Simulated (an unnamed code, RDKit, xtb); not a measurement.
# C5H9BClN: which of the isomers drawn lies lowest?, part 2 of 2

A sample of isomers of C5H9BClN is drawn. Aim: find which of them has the lowest free energy at 298.15 K, then its properties. The sample is small against all isomers, and the most stable one of this formula need not be in it.

xtb, the unnamed code and PySCF; isolated molecules.

**9. Last filter: a higher level**

Single points at CCSD(T)/def2-SVP + MP2/def2-TZVPP - MP2/def2-SVP on the refined geometries decide the order.

c614c, CCSD(T)/def2-SVP:

File input.yaml:

```yaml
crystal:
  periodic: [false, false, false]
  atoms:
    - {symbol: C, position_ang: [-2.802309, 1.989517, 0.412397]}
    - {symbol: C, position_ang: [-2.014645, 1.259742, -0.397348]}
    - {symbol: C, position_ang: [-0.960718, 0.276101, 0.001622]}
    - {symbol: C, position_ang: [0.222817, -1.805743, -0.626623]}
    - {symbol: C, position_ang: [-1.178398, -1.178396, -0.504045]}
    - {symbol: B, position_ang: [0.525682, 0.577300, -0.531702]}
    - {symbol: Cl, position_ang: [-2.162090, 1.469422, -2.149758]}
    - {symbol: N, position_ang: [1.098627, -0.654681, -0.859828]}
    - {symbol: H, position_ang: [-3.520809, 2.721532, 0.019280]}
    - {symbol: H, position_ang: [-2.721607, 1.861653, 1.502379]}
    - {symbol: H, position_ang: [-0.911738, 0.292284, 1.115862]}
    - {symbol: H, position_ang: [1.109616, 1.638157, -0.597533]}
    - {symbol: H, position_ang: [2.061942, -0.820171, -1.154388]}
    - {symbol: H, position_ang: [0.514644, -2.341331, 0.307388]}
    - {symbol: H, position_ang: [0.283599, -2.545744, -1.453431]}
    - {symbol: H, position_ang: [-1.853585, -1.770400, 0.145469]}
    - {symbol: H, position_ang: [-1.643468, -1.125825, -1.509844]}
basis:
  gaussian: {orbitals: def2-SVP}
magnetization: {spin_polarized: false, initial_magnetization: 0}
correlation: {method: ccsd_t, frozen_orbitals: {B: 1, Cl: 5, "N": 1, H: 0, C: 1}}
```

Run with:

```console
$ dft run input.yaml --threads 2 --pin off --max-ram 5220MiB --events-out events.jsonl --progress --plain --runs-dir runs
```

The log of the run (excerpt; [...] marks lines left out):

```text
Warning: RAYON_NUM_THREADS=2 ignored (pool sized by the plan → 2); use --threads N
Functional definition: HF
  name "HF"
[...]
1649 factors; integrals over basis functions are off by at most 1.3e-3 eV
[...]
mean field -19942.83468503 eV, -732.8856569361 hartree, gradient 7.0e-6 eV, S^2 0.000000; 0 other end points of the search recorded, 0 dependent functions left out; unrestricted orbitals would lower it
12 core orbitals not correlated: weight in the atoms' cores, before any rotation towards them, 1.000 or more for the frozen orbitals, at most 0.000 for the correlated occupied ones
reference -19942.83468503 eV, -732.8856569361 hartree; 22, 22 occupied and 127, 127 virtual orbitals, 1649 factors
second order -29.05979346 eV of doubles, -0.00000000 eV of singles
cycle   1  -30.16501788 eV  change    -1.1e0 eV  update   1.2e-1
[...]
cycle   9  -31.12881245 eV  change   -7.1e-6 eV  update   3.6e-5
perturbative correction -1.09486658 eV, -0.0402356048 hartree
Total energy: -19975.05836406 eV, -734.0698552984 hartree
```

Wall time 84 s (2 threads of Intel Xeon at 2.70GHz, shared host); peak memory 1.8 GiB.

**10. c614c at MP2/def2-TZVPP**

Edit input.yaml of step 9 so:

```diff
@@ -21,4 +21,4 @@
 basis:
-  gaussian: {orbitals: def2-SVP}
+  gaussian: {orbitals: def2-TZVPP}
 magnetization: {spin_polarized: false, initial_magnetization: 0}
-correlation: {method: ccsd_t, frozen_orbitals: {B: 1, Cl: 5, "N": 1, H: 0, C: 1}}
+correlation: {method: mp2, frozen_orbitals: {B: 1, Cl: 5, "N": 1, H: 0, C: 1}}
```

Run with:

```console
$ dft run input.yaml --threads 2 --pin off --max-ram 5220MiB --events-out events.jsonl --progress --plain --runs-dir runs
```

The log of the run:

```text
Warning: RAYON_NUM_THREADS=2 ignored (pool sized by the plan → 2); use --threads N
Functional definition: HF
  name "HF"
  exchange = exact_x
  correlation = 0
2289 factors; integrals over basis functions are off by at most 1.0e-3 eV
mean field evaluation 1: about -19949.1882 eV, gradient 4.5e1 eV
mean field evaluation 2: about -19949.5901 eV, gradient 4.5e1 eV
mean field evaluation 4: about -19955.1129 eV, gradient 5.8e0 eV
mean field evaluation 8: about -19955.2258 eV, gradient 4.0e-1 eV
mean field evaluation 16: about -19955.2268 eV, gradient 2.5e-6 eV
mean field -19955.22683952 eV, -733.3410602138 hartree, gradient 2.5e-6 eV, S^2 0.000000; 0 other end points of the search recorded, 0 dependent functions left out; unrestricted orbitals would lower it
12 core orbitals not correlated: weight in the atoms' cores, before any rotation towards them, 1.000 or more for the frozen orbitals, at most 0.000 for the correlated occupied ones
reference -19955.22683952 eV, -733.3410602138 hartree; 22, 22 occupied and 351, 351 virtual orbitals, 2289 factors
second order -36.07542081 eV of doubles, -0.00000000 eV of singles
Total energy: -19991.30226033 eV, -734.6668074756 hartree
```

Run time: 35 s. Hardware: 2 threads of Intel Xeon at 2.70GHz, shared host; peak memory 1.6 GiB.

**11. c080b at CCSD(T)/def2-SVP**

File input.yaml:

```yaml
crystal:
  periodic: [false, false, false]
  atoms:
    - {symbol: C, position_ang: [-0.377803, -1.795696, 0.375444]}
    - {symbol: C, position_ang: [-0.818361, -0.696323, 1.023158]}
    - {symbol: C, position_ang: [-1.573655, 0.437019, 0.415410]}
    - {symbol: C, position_ang: [1.449752, 0.889889, -1.160116]}
    - {symbol: C, position_ang: [2.561281, 0.299823, -1.875811]}
    - {symbol: B, position_ang: [-0.663807, 1.793969, 0.260115]}
    - {symbol: Cl, position_ang: [-1.527659, 3.142319, -0.696064]}
    - {symbol: "N", position_ang: [0.567926, 1.369661, -0.571819]}
    - {symbol: H, position_ang: [-0.629211, -1.972870, -0.685029]}
    - {symbol: H, position_ang: [0.211816, -2.572868, 0.887186]}
    - {symbol: H, position_ang: [-0.549029, -0.579491, 2.090421]}
    - {symbol: H, position_ang: [-1.989360, 0.157488, -0.576114]}
    - {symbol: H, position_ang: [-2.424246, 0.741534, 1.062577]}
    - {symbol: H, position_ang: [-0.204606, 2.210996, 1.322266]}
    - {symbol: H, position_ang: [2.323825, 0.227302, -2.956005]}
    - {symbol: H, position_ang: [2.747339, -0.719722, -1.482720]}
    - {symbol: H, position_ang: [3.475982, 0.912744, -1.747715]}
basis:
  gaussian: {orbitals: def2-SVP}
correlation: {method: ccsd_t, frozen_orbitals: {B: 1, Cl: 5, "N": 1, H: 0, C: 1}}
total_charge: 0
```

Run with:

```console
$ dft run input.yaml --threads 2 --pin off --max-ram 5220MiB --events-out events.jsonl --progress --plain --runs-dir runs
```

The log of the run (excerpt; [...] marks lines left out):

```text
Warning: RAYON_NUM_THREADS=2 ignored (pool sized by the plan → 2); use --threads N
Functional definition: HF
  name "HF"
[...]
1646 factors; integrals over basis functions are off by at most 1.1e-3 eV
[...]
mean field -19942.60122984 eV, -732.8770776161 hartree, gradient 1.3e-6 eV, S^2 0.000000; 0 other end points of the search recorded, 0 dependent functions left out
12 core orbitals not correlated: weight in the atoms' cores, before any rotation towards them, 1.000 or more for the frozen orbitals, at most 0.000 for the correlated occupied ones
reference -19942.60122984 eV, -732.8770776161 hartree; 22, 22 occupied and 127, 127 virtual orbitals, 1646 factors
second order -29.12872709 eV of doubles, -0.00000000 eV of singles
cycle   1  -30.00658433 eV  change   -8.8e-1 eV  update   1.3e-1
[...]
cycle   9  -31.08055374 eV  change   -7.3e-6 eV  update   4.5e-5
perturbative correction -1.11550615 eV, -0.0409940947 hartree
Total energy: -19974.79728973 eV, -734.0602609937 hartree
```

It took 78 s on 2 threads of Intel Xeon at 2.70GHz, shared host; peak memory 1.7 GiB.

For c614c the log finds that unrestricted Hartree-Fock orbitals lie lower, a sign to watch the closed-shell reference there.

**12. Free energies and the winner**

Energies in kcal/mol from c614c; G adds the thermal terms to the CCSD(T)/def2-SVP + MP2/def2-TZVPP - MP2/def2-SVP energy. The columns left of the relaxed level are at the tight-binding geometries.

```csv
label,SMILES,spin,GFN2-xTB,HF/STO-3G,r2SCAN-D4/def2-SVP,PBE-D3(BJ)/def2-SVP,HF/def2-SVP,MP2/def2-SVP,CCSD(T)/def2-SVP + MP2/def2-TZVPP - MP2/def2-SVP,G,share at equilibrium,T1
c614c,C=C(Cl)[C@@H]1BNCC1,singlet,0.0,0.0,0.0,0.0,0.0,0.0,0.0,0.0,76.7 %,0.012
c080b,C=CC[B@H-](Cl)[N+]#CC,singlet,25.0,33.4,10.8,8.7,5.4,3.8,6.5,0.7,23.3 %,0.012
c549a,Cl[BH2-][N+]#CCC1CC1,singlet,14.5,32.7,21.5,19.4,20.0,15.4,22.0,19.0,< 0.1 %,0.011
```

Lowest found: c614c, `C=C(Cl)[C@@H]1BNCC1`, a singlet. Some bond lengths: C1–C2 1.345 Å, C2–C3 1.496 Å, C3–C5 1.555 Å, C4–C5 1.540 Å, C3–B6 1.608 Å, C2–Cl7 1.771 Å, C4–N8 1.465 Å, B6–N8 1.398 Å, C1–H9 1.098 Å, C1–H10 1.100 Å, C3–H11 1.115 Å, B6–H12 1.213 Å, N8–H13 1.021 Å, C4–H14 1.116 Å, C4–H15 1.111 Å, C5–H16 1.108 Å. Some angles: C1–C2–C3 127.5°, C1–C2–Cl7 118.9°, C3–C2–Cl7 113.6°, C2–C3–C5 115.4°, C2–C3–B6 116.1°, C5–C3–B6 101.3°, C3–C5–C4 106.2°, C5–C4–N8 103.7°, C3–B6–N8 107.0°, C4–N8–B6 114.2°.

```xyz
17

C    -2.8023    1.9895    0.4124
C    -2.0146    1.2597   -0.3973
C    -0.9607    0.2761    0.0016
C     0.2228   -1.8057   -0.6266
C    -1.1784   -1.1784   -0.5040
B     0.5257    0.5773   -0.5317
Cl   -2.1621    1.4694   -2.1498
N     1.0986   -0.6547   -0.8598
H    -3.5208    2.7215    0.0193
H    -2.7216    1.8617    1.5024
H    -0.9117    0.2923    1.1159
H     1.1096    1.6382   -0.5975
H     2.0619   -0.8202   -1.1544
H     0.5146   -2.3413    0.3074
H     0.2836   -2.5457   -1.4534
H    -1.8536   -1.7704    0.1455
H    -1.6435   -1.1258   -1.5098
```

**13. Outcome**

What follows sums up all 2 parts.

```
                                 quantity                                                                     value
                   lowest structure found                                              C=C(Cl)[C@@H]1BNCC1, singlet
                            next finalist                  C=CC[B@H-](Cl)[N+]#CC, singlet, 0.7 kcal/mol higher in G
share at equilibrium, among the finalists                                                                    76.7 %
                                   funnel  30 starts, 28 minima at GFN2-xTB, 12 screening runs, 3 relaxed, 3 ranked
```

In words: The search ends on `C=C(Cl)[C@@H]1BNCC1`. Its margin of 0.7 kcal/mol is inside the likely error of CCSD(T)/def2-SVP + MP2/def2-TZVPP - MP2/def2-SVP with harmonic terms (about 1.5 kcal/mol), so the order of the first two is not settled. GFN2-xTB, HF/STO-3G, r2SCAN-D4/def2-SVP, PBE-D3(BJ)/def2-SVP, HF/def2-SVP and MP2/def2-SVP already put its bonding pattern lowest among the structures in one piece. 7 minima inside the window were never screened. Lowest found is not proven lowest: the search is finite, and each finalist counts with one conformer. Only 10 drawn patterns were tried, so whole families of isomers are missing, and the result ranks this sample alone. The lowest isomer need not be the one that is made and kept in a bottle, which depends on barriers.
